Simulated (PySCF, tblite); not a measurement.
# C4H5F3O2: changes of charge, electronic excitations, part 3 of 4

tblite 0.8.0 and PySCF 2.14.0. Atoms count from 0.

### Step 18. Spectra of the species

The job: settings as JSON, then the geometry in Å.

```
{"job": {"kind": "rx", "dirs": [1], "geom": {"xc": "PBE0", "basis": "def2-SVP", "d3": "d3bj", "grid": 1}, "hess": 1, "level": {"xc": "wB97X", "basis": "ma-def2-TZVP", "d3": "d3bj", "solvents": ["acetonitrile"]}, "spectra": true}, "charge": 0, "multiplicity": 1}
C     -2.407776     0.103075    -0.165019
C     -1.072727    -0.570926    -0.169212
O     -0.786012    -1.574844    -0.756667
O     -0.196466     0.115654     0.607001
C      1.131529    -0.342211     0.635652
C      1.998433     0.563728    -0.210987
F      2.019287     1.810238     0.259645
F      3.251476     0.106931    -0.220194
F      1.561244     0.614042    -1.468246
H     -3.119289    -0.487527    -0.751663
H     -2.765619     0.222377     0.867478
H     -2.308415     1.111041    -0.593779
H      1.493447    -0.304161     1.672071
H      1.202965    -1.365999     0.241599
```

The log of the run:

```text
uv CC(=O)OCC(F)(F)F +0: TDDFT CAM-B3LYP/def2-SVPD, vertical, gas phase, core orbitals frozen in the response
```

It took 39 s on 1 thread of Intel Xeon Platinum 8559C, shared host; peak memory 1.2 GiB.

This step only lists the spectra that were run on the species above.

### Step 19. Single point (C4H5F3O2): OPBE/pcseg-1

Geometry: PBE0-D3(BJ)/def2-SVP.

Settings changed since step 18:

```diff
@@ -1,2 +1,2 @@
-{"job": {"kind": "rx", "dirs": [1], "geom": {"xc": "PBE0", "basis": "def2-SVP", "d3": "d3bj", "grid": 1}, "hess": 1, "level": {"xc": "wB97X", "basis": "ma-def2-TZVP", "d3": "d3bj", "solvents": ["acetonitrile"]}, "spectra": true}, "charge": 0, "multiplicity": 1}
+{"job": {"kind": "sp", "xc": "OPBE", "basis": "pcseg-1", "grid": 3}, "charge": 0, "multiplicity": 1}
 C     -2.407776     0.103075    -0.165019
```

The log of the run:

```text
coarse grid: 12880 points
cycle   1  E = -604.6691228513  dE =  1.420e+00  |g| = 1.116e+00  |ddm| = 3.781e+00
cycle   2  E = -603.7648400010  dE =  9.043e-01  |g| = 2.425e+00  |ddm| = 2.601e+00
cycle   3  E = -604.8392882852  dE = -1.074e+00  |g| = 5.370e-01  |ddm| = 2.150e+00
cycle   4  E = -604.8970199516  dE = -5.773e-02  |g| = 1.172e-01  |ddm| = 4.980e-01
cycle   5  E = -604.8989456546  dE = -1.926e-03  |g| = 5.457e-02  |ddm| = 1.085e-01
cycle   6  E = -604.8995752369  dE = -6.296e-04  |g| = 1.253e-02  |ddm| = 4.574e-02
cycle   7  E = -604.8996019981  dE = -2.676e-05  |g| = 5.011e-03  |ddm| = 1.185e-02
cycle   8  E = -604.8996068225  dE = -4.824e-06  |g| = 9.603e-04  |ddm| = 3.937e-03
final grid: 176464 points
cycle   9  E = -605.0001520586  dE = -3.287e-06  |g| = 3.480e-02  |ddm| = 6.228e-02
cycle  10  E = -604.9995458453  dE =  6.062e-04  |g| = 6.682e-02  |ddm| = 7.136e-02
cycle  11  E = -605.0003414792  dE = -7.956e-04  |g| = 1.131e-02  |ddm| = 5.086e-02
cycle  12  E = -605.0003648974  dE = -2.342e-05  |g| = 2.499e-03  |ddm| = 9.382e-03
cycle  13  E = -605.0003661341  dE = -1.237e-06  |g| = 3.595e-04  |ddm| = 2.181e-03
cycle  14  E = -605.0003661592  dE = -2.511e-08  |g| = 1.185e-04  |ddm| = 3.972e-04
cycle  15  E = -605.0003661619  dE = -2.673e-09  |g| = 2.844e-05  |ddm| = 1.053e-04
converged SCF energy = -605.0003661619
```

Run time: 15 s. Hardware: 1 thread of Intel Xeon Platinum 8559C, shared host; peak memory 0.83 GiB.

### Step 20. Single point (C4H5F3O2+ (doublet)): OPBE/pcseg-1

Geometry: PBE0-D3(BJ)/def2-SVP, that of another charge or spin state.

Settings changed since step 19:

```diff
@@ -1,2 +1,2 @@
-{"job": {"kind": "sp", "xc": "OPBE", "basis": "pcseg-1", "grid": 3}, "charge": 0, "multiplicity": 1}
+{"job": {"kind": "sp", "xc": "OPBE", "basis": "pcseg-1", "grid": 3}, "charge": 1, "multiplicity": 2}
 C     -2.407776     0.103075    -0.165019
```

The log of the run:

```text
final grid: 176464 points
cycle   1  E = -603.6670292728  dE =  8.392e-01  |g| = 1.335e+00  |ddm| = 1.556e+00
cycle   2  E = -586.8846753907  dE =  1.678e+01  |g| = 3.925e+00  |ddm| = 5.257e+00
cycle   3  E = -604.2306932927  dE = -1.735e+01  |g| = 8.722e-01  |ddm| = 5.106e+00
cycle   4  E = -604.4483703739  dE = -2.177e-01  |g| = 6.013e-01  |ddm| = 1.409e+00
cycle   5  E = -604.5991701671  dE = -1.508e-01  |g| = 1.786e-01  |ddm| = 7.044e-01
cycle   6  E = -604.5935413586  dE =  5.629e-03  |g| = 1.745e-01  |ddm| = 4.278e-01
cycle   7  E = -604.6121569625  dE = -1.862e-02  |g| = 6.400e-02  |ddm| = 4.420e-01
cycle   8  E = -604.6108123748  dE =  1.345e-03  |g| = 7.842e-02  |ddm| = 1.578e-01
cycle   9  E = -604.5979240478  dE =  1.289e-02  |g| = 1.548e-01  |ddm| = 4.360e-01
cycle  10  E = -604.6139592425  dE = -1.604e-02  |g| = 1.114e-02  |ddm| = 3.362e-01
cycle  11  E = -604.6136295791  dE =  3.297e-04  |g| = 2.544e-02  |ddm| = 7.884e-02
cycle  12  E = -604.6138558213  dE = -2.262e-04  |g| = 1.709e-02  |ddm| = 1.537e-02
cycle  13  E = -604.6140141674  dE = -1.583e-04  |g| = 7.500e-03  |ddm| = 2.083e-02
cycle  14  E = -604.6140402730  dE = -2.611e-05  |g| = 3.663e-03  |ddm| = 7.167e-03
cycle  15  E = -604.6140476480  dE = -7.375e-06  |g| = 1.628e-03  |ddm| = 1.099e-02
cycle  16  E = -604.6140489818  dE = -1.334e-06  |g| = 7.489e-04  |ddm| = 1.737e-03
cycle  17  E = -604.6140493274  dE = -3.456e-07  |g| = 1.798e-04  |ddm| = 1.352e-03
cycle  18  E = -604.6140493354  dE = -8.041e-09  |g| = 1.024e-04  |ddm| = 1.306e-04
cycle  19  E = -604.6140493422  dE = -6.827e-09  |g| = 4.004e-05  |ddm| = 2.873e-04
converged SCF energy = -604.6140493422
```

Wall time 31 s (1 thread of Intel Xeon Platinum 8559C, shared host); peak memory 0.83 GiB.

### Step 21. Single point (C4H5F3O2): OPBE/pcseg-1

Geometry: PBE0-D3(BJ)/def2-SVP, that of another charge or spin state.

The job: settings as JSON, then the geometry in Å.

```
{"job": {"kind": "sp", "xc": "OPBE", "basis": "pcseg-1", "grid": 3}, "charge": 0, "multiplicity": 1}
C     -2.391707     0.119689    -0.399555
C     -0.999665    -0.380431    -0.258019
O     -0.639791    -1.216222    -1.117967
O     -0.257803     0.025414     0.692047
C      1.124627    -0.405392     0.819424
C      1.998299     0.505547    -0.038211
F      1.963662     1.747254     0.400650
F      3.230544     0.051506    -0.021919
F      1.531233     0.488987    -1.293068
H     -2.953213    -0.425778    -1.170970
H     -2.875532     0.009763     0.585725
H     -2.311501     1.185176    -0.679505
H      1.364496    -0.291729     1.882632
H      1.229508    -1.452843     0.500275
```

The log of the run:

```text
coarse grid: 12880 points
cycle   1  E = -604.6285140879  dE =  1.470e+00  |g| = 1.148e+00  |ddm| = 3.776e+00
cycle   2  E = -603.1071025189  dE =  1.521e+00  |g| = 2.869e+00  |ddm| = 3.572e+00
cycle   3  E = -604.7708810445  dE = -1.664e+00  |g| = 7.248e-01  |ddm| = 3.240e+00
cycle   4  E = -604.8748731767  dE = -1.040e-01  |g| = 1.535e-01  |ddm| = 6.637e-01
cycle   5  E = -604.8779129588  dE = -3.040e-03  |g| = 7.894e-02  |ddm| = 1.453e-01
cycle   6  E = -604.8792085260  dE = -1.296e-03  |g| = 1.740e-02  |ddm| = 6.607e-02
cycle   7  E = -604.8792609236  dE = -5.240e-05  |g| = 6.593e-03  |ddm| = 1.552e-02
cycle   8  E = -604.8792690402  dE = -8.117e-06  |g| = 1.790e-03  |ddm| = 5.475e-03
final grid: 176464 points
cycle   9  E = -604.9790077403  dE =  8.309e-06  |g| = 3.584e-02  |ddm| = 6.388e-02
cycle  10  E = -604.9782851966  dE =  7.225e-04  |g| = 7.114e-02  |ddm| = 7.926e-02
cycle  11  E = -604.9791842722  dE = -8.991e-04  |g| = 1.663e-02  |ddm| = 6.022e-02
cycle  12  E = -604.9792376074  dE = -5.334e-05  |g| = 2.419e-03  |ddm| = 1.347e-02
cycle  13  E = -604.9792387494  dE = -1.142e-06  |g| = 3.490e-04  |ddm| = 2.048e-03
cycle  14  E = -604.9792387721  dE = -2.268e-08  |g| = 1.196e-04  |ddm| = 3.806e-04
cycle  15  E = -604.9792387749  dE = -2.759e-09  |g| = 2.731e-05  |ddm| = 1.085e-04
converged SCF energy = -604.9792387749
```

Wall time 16 s (1 thread of Intel Xeon Platinum 8559C, shared host); peak memory 0.82 GiB.

### Step 22. Single point (C₄H₅F₃O₂+ (doublet), CC(=[O+])OCC(F)(F)F): OPBE/pcseg-1

Geometry: PBE0-D3(BJ)/def2-SVP.

Settings changed since step 21:

```diff
@@ -1,2 +1,2 @@
-{"job": {"kind": "sp", "xc": "OPBE", "basis": "pcseg-1", "grid": 3}, "charge": 0, "multiplicity": 1}
+{"job": {"kind": "sp", "xc": "OPBE", "basis": "pcseg-1", "grid": 3}, "charge": 1, "multiplicity": 2}
 C     -2.391707     0.119689    -0.399555
```

The log of the run:

```text
final grid: 176464 points
cycle   1  E = -603.6473392511  dE =  8.590e-01  |g| = 1.382e+00  |ddm| = 1.598e+00
cycle   2  E = -589.1918124152  dE =  1.446e+01  |g| = 3.600e+00  |ddm| = 6.013e+00
cycle   3  E = -604.2683716841  dE = -1.508e+01  |g| = 7.248e-01  |ddm| = 5.936e+00
cycle   4  E = -604.2931818794  dE = -2.481e-02  |g| = 8.093e-01  |ddm| = 1.378e+00
cycle   5  E = -604.5668434340  dE = -2.737e-01  |g| = 3.324e-01  |ddm| = 8.018e-01
cycle   6  E = -604.6110966550  dE = -4.425e-02  |g| = 1.460e-01  |ddm| = 2.730e-01
cycle   7  E = -604.6147841261  dE = -3.687e-03  |g| = 1.174e-01  |ddm| = 1.005e-01
cycle   8  E = -604.6205524391  dE = -5.768e-03  |g| = 5.201e-02  |ddm| = 1.082e-01
cycle   9  E = -604.6218249149  dE = -1.272e-03  |g| = 1.555e-02  |ddm| = 7.051e-02
cycle  10  E = -604.6218858127  dE = -6.090e-05  |g| = 9.189e-03  |ddm| = 2.871e-02
cycle  11  E = -604.6219295820  dE = -4.377e-05  |g| = 2.675e-03  |ddm| = 1.818e-02
cycle  12  E = -604.6219322316  dE = -2.650e-06  |g| = 1.449e-03  |ddm| = 3.916e-03
cycle  13  E = -604.6219330974  dE = -8.659e-07  |g| = 6.377e-04  |ddm| = 2.142e-03
cycle  14  E = -604.6219331739  dE = -7.643e-08  |g| = 5.128e-04  |ddm| = 1.587e-03
cycle  15  E = -604.6219333463  dE = -1.724e-07  |g| = 1.473e-04  |ddm| = 9.380e-04
cycle  16  E = -604.6219333542  dE = -7.879e-09  |g| = 6.760e-05  |ddm| = 1.663e-04
converged SCF energy = -604.6219333542
```

It took 27 s on 1 thread of Intel Xeon Platinum 8559C, shared host; peak memory 0.74 GiB.

### Step 23. Single point (C₄H₅F₃O₂): OPBE/pcseg-1 in tetrahydrofuran

Geometry: PBE0-D3(BJ)/def2-SVP.

The job: settings as JSON, then the geometry in Å.

```
{"job": {"kind": "sp", "xc": "OPBE", "basis": "pcseg-1", "grid": 3, "solvent": "tetrahydrofuran"}, "charge": 0, "multiplicity": 1}
C     -2.407776     0.103075    -0.165019
C     -1.072727    -0.570926    -0.169212
O     -0.786012    -1.574844    -0.756667
O     -0.196466     0.115654     0.607001
C      1.131529    -0.342211     0.635652
C      1.998433     0.563728    -0.210987
F      2.019287     1.810238     0.259645
F      3.251476     0.106931    -0.220194
F      1.561244     0.614042    -1.468246
H     -3.119289    -0.487527    -0.751663
H     -2.765619     0.222377     0.867478
H     -2.308415     1.111041    -0.593779
H      1.493447    -0.304161     1.672071
H      1.202965    -1.365999     0.241599
```

The log of the run:

```text
final grid: 176464 points
cycle   1  E = -605.0069876068  dE = -1.109e-04  |g| = 5.040e-02  |ddm| = 1.535e-01
cycle   2  E = -605.0040126267  dE =  2.975e-03  |g| = 1.339e-01  |ddm| = 1.460e-01
cycle   3  E = -605.0075043725  dE = -3.492e-03  |g| = 9.736e-03  |ddm| = 1.011e-01
cycle   4  E = -605.0075217565  dE = -1.738e-05  |g| = 3.234e-03  |ddm| = 9.596e-03
cycle   5  E = -605.0075236393  dE = -1.883e-06  |g| = 7.403e-04  |ddm| = 2.527e-03
cycle   6  E = -605.0075237528  dE = -1.135e-07  |g| = 1.834e-04  |ddm| = 6.358e-04
cycle   7  E = -605.0075237592  dE = -6.360e-09  |g| = 6.789e-05  |ddm| = 1.780e-04
converged SCF energy = -605.0075237592
```

It took 6.9 s on 1 thread of Intel Xeon Platinum 8559C, shared host; peak memory 0.94 GiB.

### Step 24. Single point (C₄H₅F₃O₂+ (doublet), CC(=[O+])OCC(F)(F)F): OPBE/pcseg-1 in tetrahydrofuran

Geometry: PBE0-D3(BJ)/def2-SVP.

The job: settings as JSON, then the geometry in Å.

```
{"job": {"kind": "sp", "xc": "OPBE", "basis": "pcseg-1", "grid": 3, "solvent": "tetrahydrofuran"}, "charge": 1, "multiplicity": 2}
C     -2.391707     0.119689    -0.399555
C     -0.999665    -0.380431    -0.258019
O     -0.639791    -1.216222    -1.117967
O     -0.257803     0.025414     0.692047
C      1.124627    -0.405392     0.819424
C      1.998299     0.505547    -0.038211
F      1.963662     1.747254     0.400650
F      3.230544     0.051506    -0.021919
F      1.531233     0.488987    -1.293068
H     -2.953213    -0.425778    -1.170970
H     -2.875532     0.009763     0.585725
H     -2.311501     1.185176    -0.679505
H      1.364496    -0.291729     1.882632
H      1.229508    -1.452843     0.500275
```

The log of the run:

```text
final grid: 176464 points
cycle   1  E = -604.7043755252  dE = -8.536e-04  |g| = 3.661e-02  |ddm| = 1.782e-01
cycle   2  E = -604.7032525117  dE =  1.123e-03  |g| = 6.359e-02  |ddm| = 1.144e-01
cycle   3  E = -604.7049718643  dE = -1.719e-03  |g| = 8.328e-03  |ddm| = 7.148e-02
cycle   4  E = -604.7049962700  dE = -2.441e-05  |g| = 3.430e-03  |ddm| = 9.850e-03
cycle   5  E = -604.7050004572  dE = -4.187e-06  |g| = 1.526e-03  |ddm| = 3.468e-03
cycle   6  E = -604.7050012205  dE = -7.633e-07  |g| = 9.832e-04  |ddm| = 2.725e-03
cycle   7  E = -604.7050016158  dE = -3.954e-07  |g| = 3.554e-04  |ddm| = 9.481e-04
cycle   8  E = -604.7050016784  dE = -6.252e-08  |g| = 1.309e-04  |ddm| = 6.976e-04
cycle   9  E = -604.7050016853  dE = -6.983e-09  |g| = 5.353e-05  |ddm| = 1.757e-04
converged SCF energy = -604.7050016853
```

Run time: 13 s. Hardware: 1 thread of Intel Xeon Platinum 8559C, shared host; peak memory 0.95 GiB.

### Step 25. Changes of charge: OPBE/pcseg-1

This step combines the energies above: geometries from PBE0-D3(BJ)/def2-SVP, zero-point and thermal terms from PBE0-D3(BJ)/def2-SVP.

The job: settings as JSON, then the geometry in Å.

```
{"job": {"kind": "rx", "dirs": [1], "geom": {"xc": "PBE0", "basis": "def2-SVP", "d3": "d3bj", "grid": 1}, "hess": 1, "level": {"xc": "OPBE", "basis": "pcseg-1", "grid": 3, "solvents": ["tetrahydrofuran"]}}, "charge": 0, "multiplicity": 1}
C     -2.407776     0.103075    -0.165019
C     -1.072727    -0.570926    -0.169212
O     -0.786012    -1.574844    -0.756667
O     -0.196466     0.115654     0.607001
C      1.131529    -0.342211     0.635652
C      1.998433     0.563728    -0.210987
F      2.019287     1.810238     0.259645
F      3.251476     0.106931    -0.220194
F      1.561244     0.614042    -1.468246
H     -3.119289    -0.487527    -0.751663
H     -2.765619     0.222377     0.867478
H     -2.308415     1.111041    -0.593779
H      1.493447    -0.304161     1.672071
H      1.202965    -1.365999     0.241599
```

Output (the driver's rows laid out field by field):

```text
ionisation and electron attachment, OPBE/pcseg-1 // PBE0-D3(BJ)/def2-SVP

row 1
  change                  oxidation
  charge                  1
  multiplicity            2
  vertical_ev             10.5122
  vertical_s2             0.754
  formula                 C4H5F3O2
  smiles                  CC(=[O+])OCC(F)(F)F
  kept                    yes
  pieces                  1
  point_group             C1
  adiabatic_electronic_ev 10.2977
  adiabatic_ev            10.2397
  free_energy_ev          10.2206
  s2                      0.754
  bonds_moved             1 3 1.357 1.272; 1 2 1.198 1.252; 3 4 1.405 1.454; 5 7 1.334 1.313
  spin_on                 2 O 0.787; 0 C 0.113
  charge_moved            2 O 0.37; 3 O 0.144
  vertical_back_ev        9.7228
  relaxation_parent_ev    0.5749
  relaxation_ion_ev       0.2145
  reorganisation_ev       0.7894
  solution                solvent tetrahydrofuran, absolute_potential_v 8.155, solvation_parent_kj -18.79, solvation_ion_kj -218.1
```

Run time: 1.8 min. Hardware: 1 thread of Intel Xeon Platinum 8559C, shared host; peak memory 0.95 GiB.

Energy taken up on oxidation, or given off on reduction (eV; adiabatic with zero-point energy):

```
                    change              product  vertical  adiabatic  free energy  reorganisation  ⟨S²⟩
oxidation (multiplicity 2)  CC(=[O+])OCC(F)(F)F     10.51      10.24        10.22            0.79  0.75
```

On oxidation to multiplicity 2 charge changes most on O2 (+0.37 e), O3 (+0.14 e); the spin sits on O2 (0.79), C0 (0.11); the bond C1–O3 goes from 1.357 to 1.272 Å; the absolute potential is 8.15 V in tetrahydrofuran.

### Step 26. Single point (C₄H₅F₃O₂): wB97X-D3(BJ)/cc-pVDZ

Geometry: PBE0-D3(BJ)/def2-SVP.

Settings changed since step 25:

```diff
@@ -1,2 +1,2 @@
-{"job": {"kind": "rx", "dirs": [1], "geom": {"xc": "PBE0", "basis": "def2-SVP", "d3": "d3bj", "grid": 1}, "hess": 1, "level": {"xc": "OPBE", "basis": "pcseg-1", "grid": 3, "solvents": ["tetrahydrofuran"]}}, "charge": 0, "multiplicity": 1}
+{"job": {"kind": "sp", "xc": "wB97X", "basis": "cc-pVDZ", "d3": "d3bj", "grid": 1, "scf": {"guess": "huckel"}}, "charge": 0, "multiplicity": 1}
 C     -2.407776     0.103075    -0.165019
```

The log of the run:

```text
final grid: 59344 points
cycle   1  E = -601.5952752842  dE = -1.427e-01  |g| = 4.688e+00  |ddm| = 1.164e+01
cycle   2  E = -601.9427647298  dE = -3.475e-01  |g| = 4.336e+00  |ddm| = 1.163e+01
cycle   3  E = -605.5584269659  dE = -3.616e+00  |g| = 3.530e-01  |ddm| = 5.727e+00
cycle   4  E = -605.5783391039  dE = -1.991e-02  |g| = 2.259e-01  |ddm| = 9.241e-01
cycle   5  E = -605.5867738482  dE = -8.435e-03  |g| = 7.488e-02  |ddm| = 3.466e-01
cycle   6  E = -605.5878121242  dE = -1.038e-03  |g| = 1.255e-02  |ddm| = 1.017e-01
cycle   7  E = -605.5878597229  dE = -4.760e-05  |g| = 4.852e-03  |ddm| = 3.258e-02
cycle   8  E = -605.5878655589  dE = -5.836e-06  |g| = 1.717e-03  |ddm| = 1.017e-02
cycle   9  E = -605.5878663681  dE = -8.091e-07  |g| = 3.245e-04  |ddm| = 3.824e-03
cycle  10  E = -605.5878664239  dE = -5.581e-08  |g| = 1.442e-04  |ddm| = 9.783e-04
cycle  11  E = -605.5878664328  dE = -8.923e-09  |g| = 4.635e-05  |ddm| = 3.591e-04
converged SCF energy = -605.5878664328
```

Run time: 6 s. Hardware: 1 thread of Intel Xeon Platinum 8559C, shared host; peak memory 0.73 GiB.

### Step 27. Single point (C4H5F3O2+ (doublet)): wB97X-D3(BJ)/cc-pVDZ

Geometry: PBE0-D3(BJ)/def2-SVP, that of another charge or spin state.

Settings changed since step 26:

```diff
@@ -1,2 +1,2 @@
-{"job": {"kind": "sp", "xc": "wB97X", "basis": "cc-pVDZ", "d3": "d3bj", "grid": 1, "scf": {"guess": "huckel"}}, "charge": 0, "multiplicity": 1}
+{"job": {"kind": "sp", "xc": "wB97X", "basis": "cc-pVDZ", "d3": "d3bj", "grid": 1, "scf": {"guess": "huckel"}}, "charge": 1, "multiplicity": 2}
 C     -2.407776     0.103075    -0.165019
```

The log of the run:

```text
final grid: 59344 points
cycle   1  E = -598.8438487460  dE =  1.610e+00  |g| = 4.073e+00  |ddm| = 9.268e+00
cycle   2  E = -596.2517537108  dE =  2.592e+00  |g| = 4.127e+00  |ddm| = 1.257e+01
cycle   3  E = -604.8447295608  dE = -8.593e+00  |g| = 8.048e-01  |ddm| = 9.408e+00
cycle   4  E = -605.0241796799  dE = -1.795e-01  |g| = 6.297e-01  |ddm| = 1.876e+00
cycle   5  E = -605.1709366398  dE = -1.468e-01  |g| = 1.769e-01  |ddm| = 8.986e-01
cycle   6  E = -605.1848857324  dE = -1.395e-02  |g| = 4.673e-02  |ddm| = 2.533e-01
cycle   7  E = -605.1879612789  dE = -3.076e-03  |g| = 2.005e-02  |ddm| = 1.247e-01
cycle   8  E = -605.1894024183  dE = -1.441e-03  |g| = 1.305e-02  |ddm| = 9.489e-02
cycle   9  E = -605.1901158759  dE = -7.135e-04  |g| = 8.338e-03  |ddm| = 7.788e-02
cycle  10  E = -605.1903791200  dE = -2.632e-04  |g| = 4.454e-03  |ddm| = 5.155e-02
cycle  11  E = -605.1904725124  dE = -9.339e-05  |g| = 2.099e-03  |ddm| = 3.462e-02
cycle  12  E = -605.1904970651  dE = -2.455e-05  |g| = 1.394e-03  |ddm| = 1.537e-02
cycle  13  E = -605.1905084164  dE = -1.135e-05  |g| = 1.055e-03  |ddm| = 9.765e-03
cycle  14  E = -605.1905155177  dE = -7.101e-06  |g| = 8.213e-04  |ddm| = 8.233e-03
cycle  15  E = -605.1905202878  dE = -4.770e-06  |g| = 6.583e-04  |ddm| = 5.776e-03
cycle  16  E = -605.1905256029  dE = -5.315e-06  |g| = 4.707e-04  |ddm| = 8.816e-03
cycle  17  E = -605.1905295341  dE = -3.931e-06  |g| = 2.519e-04  |ddm| = 1.029e-02
cycle  18  E = -605.1905306161  dE = -1.082e-06  |g| = 1.273e-04  |ddm| = 6.417e-03
cycle  19  E = -605.1905307498  dE = -1.336e-07  |g| = 7.630e-05  |ddm| = 2.038e-03
cycle  20  E = -605.1905307798  dE = -3.003e-08  |g| = 4.349e-05  |ddm| = 8.579e-04
cycle  21  E = -605.1905307856  dE = -5.763e-09  |g| = 2.481e-05  |ddm| = 2.790e-04
converged SCF energy = -605.1905307856
```

Wall time 19 s (1 thread of Intel Xeon Platinum 8559C, shared host); peak memory 0.7 GiB.

### Step 28. Single point (C4H5F3O2): wB97X-D3(BJ)/cc-pVDZ

Geometry: PBE0-D3(BJ)/def2-SVP, that of another charge or spin state.

The job: settings as JSON, then the geometry in Å.

```
{"job": {"kind": "sp", "xc": "wB97X", "basis": "cc-pVDZ", "d3": "d3bj", "grid": 1, "scf": {"guess": "huckel"}}, "charge": 0, "multiplicity": 1}
C     -2.391707     0.119689    -0.399555
C     -0.999665    -0.380431    -0.258019
O     -0.639791    -1.216222    -1.117967
O     -0.257803     0.025414     0.692047
C      1.124627    -0.405392     0.819424
C      1.998299     0.505547    -0.038211
F      1.963662     1.747254     0.400650
F      3.230544     0.051506    -0.021919
F      1.531233     0.488987    -1.293068
H     -2.953213    -0.425778    -1.170970
H     -2.875532     0.009763     0.585725
H     -2.311501     1.185176    -0.679505
H      1.364496    -0.291729     1.882632
H      1.229508    -1.452843     0.500275
```

The log of the run:

```text
final grid: 59344 points
cycle   1  E = -600.9755115671  dE =  4.572e-01  |g| = 4.952e+00  |ddm| = 1.188e+01
cycle   2  E = -601.3216860332  dE = -3.462e-01  |g| = 4.581e+00  |ddm| = 1.233e+01
cycle   3  E = -605.5310780124  dE = -4.209e+00  |g| = 3.817e-01  |ddm| = 6.337e+00
cycle   4  E = -605.5548767798  dE = -2.380e-02  |g| = 2.573e-01  |ddm| = 1.033e+00
cycle   5  E = -605.5660613069  dE = -1.118e-02  |g| = 8.587e-02  |ddm| = 3.938e-01
cycle   6  E = -605.5675053770  dE = -1.444e-03  |g| = 1.468e-02  |ddm| = 1.188e-01
cycle   7  E = -605.5675921697  dE = -8.679e-05  |g| = 4.156e-03  |ddm| = 4.196e-02
cycle   8  E = -605.5675996165  dE = -7.447e-06  |g| = 2.097e-03  |ddm| = 1.255e-02
cycle   9  E = -605.5676009503  dE = -1.334e-06  |g| = 5.770e-04  |ddm| = 4.695e-03
cycle  10  E = -605.5676010887  dE = -1.384e-07  |g| = 1.974e-04  |ddm| = 1.422e-03
cycle  11  E = -605.5676011053  dE = -1.657e-08  |g| = 6.331e-05  |ddm| = 5.159e-04
cycle  12  E = -605.5676011071  dE = -1.847e-09  |g| = 2.743e-05  |ddm| = 1.701e-04
converged SCF energy = -605.5676011071
```

Run time: 6.8 s. Hardware: 1 thread of Intel Xeon Platinum 8559C, shared host; peak memory 0.73 GiB.

(Part 3 of 4 ends here.)
